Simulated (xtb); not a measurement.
# One shape, several levels: singlet Si2H3ClF+

Aim: a comparison of 3 runs (GFN2-xTB, GFN0-xTB, GFN1-xTB) of singlet Si2H3ClF+. 

Program for the calculation: xtb 6.7.1.

11 further runs of the same task are left out: 11 set aside as unsound or not needed.

## 1. The system as given

The species is Si2H3ClF+ (7 atoms), meant as a singlet with charge +1. As SMILES of the parent species, `F[Si]([SiH3])Cl`. The coordinates come from a PBE0-D4/def2-TZVP relaxation. That shape belongs to the parent species and isn't relaxed for this state.

Bond lengths: F1–Si2 1.603 Å, Si2–Si3 2.359 Å, Si2–Cl4 2.058 Å, Si3–H5 1.484 Å, Si3–H6 1.485 Å, Si3–H7 1.487 Å. Angles: F1–Si2–Si3 109.6°, F1–Si2–Cl4 106.9°, Si3–Si2–Cl4 109.1°, Si2–Si3–H5 106.7°, Si2–Si3–H6 108.3°, Si2–Si3–H7 111.3°, H5–Si3–H6 109.9°, H5–Si3–H7 110.3°, H6–Si3–H7 110.2°.

## 2. Energy and gradient at GFN2-xTB (run 1)

File input.xyz:

```xyz
7
start
F     -0.39730    -2.15420     0.99910
Si    -1.04950    -0.89450     0.25190
Si     0.53420     0.84810     0.10590
Cl    -1.54150    -1.51610    -1.64720
H     -0.12640     1.96650    -0.61230
H      0.88970     1.27100     1.48400
H      1.75210     0.41140    -0.62700
```

Launch:

```console
$ xtb input.xyz --grad --chrg 1 --uhf 0 --json > xtb.out 2> xtb.err
```

Log:

```text
* xtb version 6.7.1
[...]
          :  # basis functions                  37          :
[...]
          :  # electrons                        24          :
[...]
          :  Hamiltonian                  GFN2-xTB          :
[...]
          :  net charge                          1          :
          :  unpaired electrons                  0          :
[...]
   *** convergence criteria satisfied after 16 iterations ***
[...]
         ::                     SUMMARY                     ::
         :::::::::::::::::::::::::::::::::::::::::::::::::::::
         :: total energy             -13.899265155112 Eh    ::
         :: gradient norm              0.063089010097 Eh/a0 ::
         :: HOMO-LUMO gap              2.465877652622 eV    ::
         ::.................................................::
         :: SCC energy               -13.944478140170 Eh    ::
         :: -> isotropic ES            0.132898275338 Eh    ::
         :: -> anisotropic ES         -0.010457728657 Eh    ::
         :: -> anisotropic XC         -0.012681420627 Eh    ::
         :: -> dispersion             -0.004196106836 Eh    ::
         :: repulsion energy           0.045212985058 Eh    ::
         :: add. restraining           0.000000000000 Eh    ::
         :: total charge               1.000000000000 e     ::
         :::::::::::::::::::::::::::::::::::::::::::::::::::::
[...]
        12        2.0000           -0.6161385             -16.7660 (HOMO)
        13                         -0.5255191             -14.3001 (LUMO)
[...]
     #   Z          covCN         q      C6AA      α(0)
     1   9 F        0.705    -0.144    10.689     3.860
     2  14 Si       2.433     0.612   171.166    28.566
     3  14 Si       3.660     0.480    97.930    18.968
     4  17 Cl       0.803     0.003    98.995    15.220
     5   1 H        0.912     0.008     2.919     2.672
     6   1 H        0.912     0.019     2.749     2.593
     7   1 H        0.911     0.022     2.709     2.575
[...]
molecular dipole:
                 x           y           z       tot (Debye)
 q only:       -0.528       0.408       0.123
   full:       -0.966      -0.225      -0.365       2.685
molecular quadrupole (traceless):
[...]
          | TOTAL ENERGY              -13.899265155112 Eh   |
          | GRADIENT NORM               0.063089010097 Eh/α |
          | HOMO-LUMO GAP               2.465877652622 eV   |
           -------------------------------------------------
[...]
```

Standard error:

```text
normal termination of xtb
```

Run time: 0.051 s. Hardware: 1 thread of Intel Xeon Platinum 8259CL at 2.50GHz (Skylake/Cascade Lake), shared host.

## 3. Energy and gradient at GFN0-xTB (run 2)

File .CHRG:

```
1
```

File .UHF:

```
0
```

File geom.xyz:

```xyz
7
start
F     -0.397300    -2.154200     0.999100
Si    -1.049500    -0.894500     0.251900
Si     0.534200     0.848100     0.105900
Cl    -1.541500    -1.516100    -1.647200
H     -0.126400     1.966500    -0.612300
H      0.889700     1.271000     1.484000
H      1.752100     0.411400    -0.627000
```

Launch:

```console
$ xtb geom.xyz --gfn 0 --grad | tee xtb.out
```

Log:

```text
* xtb version 6.7.1
[...]
          :  # basis functions                  40          :
[...]
          :  # electrons                        24          :
[...]
 Zeroth order Hamiltonian       ...        0 min,  0.000 sec ( 12.745%)
[...]
         ::                     SUMMARY                     ::
         :::::::::::::::::::::::::::::::::::::::::::::::::::::
         :: total energy             -11.765622398944 Eh    ::
         :: gradient norm              0.031406654719 Eh/a0 ::
         :: HOMO-LUMO gap              2.157978383545 eV    ::
         ::.................................................::
         :: H0 energy                -13.112600329936 Eh    ::
         :: repulsion energy           0.068448713506 Eh    ::
         :: electrostat energy         1.280067892080 Eh    ::
         :: -> Gsolv                   0.000000000000 Eh    ::
         ::    -> Gsasa                0.000000000000 Eh    ::
         ::    -> Gshift               0.000000000000 Eh    ::
         :: dispersion energy         -0.001538674594 Eh    ::
         :: short-range corr.          0.000000000000 Eh    ::
         :: add. restraining           0.000000000000 Eh    ::
         :: total charge               1.000000000000 e     ::
         :::::::::::::::::::::::::::::::::::::::::::::::::::::
[...]
        12        2.0000           -0.3995650             -10.8727 (HOMO)
        13                         -0.3202608              -8.7147 (LUMO)
[...]
     #   Z          covCN         q      C6AA      α(0)
     1   9 F        0.705    -0.197    11.263     3.867
     2  14 Si       2.433     0.619   195.105    29.772
     3  14 Si       3.660     0.411   140.672    21.941
     4  17 Cl       0.803    -0.052    98.756    15.190
     5   1 H        0.912     0.066     2.135     2.286
     6   1 H        0.912     0.074     2.047     2.238
     7   1 H        0.911     0.079     1.988     2.205
[...]
          | TOTAL ENERGY              -11.765622398944 Eh   |
          | GRADIENT NORM               0.031406654719 Eh/α |
          | HOMO-LUMO GAP               2.157978383545 eV   |
           -------------------------------------------------
[...]
```

Standard error:

```text
normal termination of xtb
```

It took 0.046 s on 1 thread of Intel Xeon Platinum 8259CL at 2.50GHz (Skylake/Cascade Lake), shared host.

## 4. Energy and forces at GFN1-xTB (run 3)

File xcontrol:

```
$chrg 1
$spin 0
$end
```

File geom.xyz:

```xyz
7
start
F     -0.39730    -2.15420     0.99910
Si    -1.04950    -0.89450     0.25190
Si     0.53420     0.84810     0.10590
Cl    -1.54150    -1.51610    -1.64720
H     -0.12640     1.96650    -0.61230
H      0.88970     1.27100     1.48400
H      1.75210     0.41140    -0.62700
```

Launch:

```console
$ xtb --gfn 1 -I xcontrol --json --grad -- geom.xyz | tee xtb.out
```

Log:

```text
* xtb version 6.7.1
[...]
          :  # basis functions                  40          :
[...]
          :  # electrons                        24          :
[...]
          :  Hamiltonian                  GFN1-xTB          :
[...]
          :  net charge                          1          :
          :  unpaired electrons                  0          :
[...]
   *** convergence criteria satisfied after 11 iterations ***
[...]
         ::                     SUMMARY                     ::
         :::::::::::::::::::::::::::::::::::::::::::::::::::::
         :: total energy             -14.380245147683 Eh    ::
         :: gradient norm              0.060541958641 Eh/a0 ::
         :: HOMO-LUMO gap              3.033298252400 eV    ::
         ::.................................................::
         :: SCC energy               -14.430437139514 Eh    ::
         :: -> electrostatic           0.097384353776 Eh    ::
         :: repulsion energy           0.052799953665 Eh    ::
         :: dispersion energy         -0.002607961834 Eh    ::
         :: halogen bond corr.         0.000000000000 Eh    ::
         :: add. restraining           0.000000000000 Eh    ::
         :: total charge               1.000000000000 e     ::
         :::::::::::::::::::::::::::::::::::::::::::::::::::::
[...]
        12        2.0000           -0.6226115             -16.9421 (HOMO)
        13                         -0.5111399             -13.9088 (LUMO)
[...]
     #   Z sym  total        # sym  WBO       # sym  WBO       # sym  WBO
 ---------------------------------------------------------------------------
     1   9 F    1.420 --     2 Si   1.342
     2  14 Si   3.899 --     4 Cl   1.585     1 F    1.342     3 Si   0.815
     3  14 Si   3.612 --     5 H    0.878     6 H    0.878     7 H    0.874
                             2 Si   0.815     4 Cl   0.124
     4  17 Cl   1.752 --     2 Si   1.585     3 Si   0.124
     5   1 H    0.991 --     3 Si   0.878
     6   1 H    0.991 --     3 Si   0.878
     7   1 H    0.992 --     3 Si   0.874
 ---------------------------------------------------------------------------
[...]
          | TOTAL ENERGY              -14.380245147683 Eh   |
          | GRADIENT NORM               0.060541958641 Eh/α |
          | HOMO-LUMO GAP               3.033298252400 eV   |
           -------------------------------------------------
[...]
```

Standard error:

```text
normal termination of xtb
```

Wall time 0.047 s (1 thread of Intel Xeon Platinum 8259CL at 2.50GHz (Skylake/Cascade Lake), shared host).

## 5. Overview of the runs

```tsv
run	level	energy (Eh)	HOMO energy (eV)	LUMO energy (eV)	HOMO–LUMO gap (eV)	wall time
1	GFN2-xTB	-13.899265	-16.77	-14.30	2.47	0.051 s
2	GFN0-xTB	-11.765622	-10.87	-8.71	2.16	0.046 s
3	GFN1-xTB	-14.380245	-16.94	-13.91	3.03	0.047 s
```

## 6. Outcome

| quantity | value |
| --- | --- |
| run 3: total energy | -14.38025 Eh |
| run 3: HOMO energy | -16.94 eV |
| run 3: LUMO energy | -13.91 eV |
| run 3: HOMO–LUMO gap | 3.03 eV |
| run 3: dispersion energy | -6.85 kJ/mol |
| run 3: largest force on an atom | 2.290 eV/Å |

The HOMO–LUMO gap runs from 2.16 eV (GFN0-xTB) to 3.03 eV (GFN1-xTB). Force-field and semi-empirical energies have zeros of their own, so their totals don't compare. All runs together took 0.14 s, the longest 0.051 s.
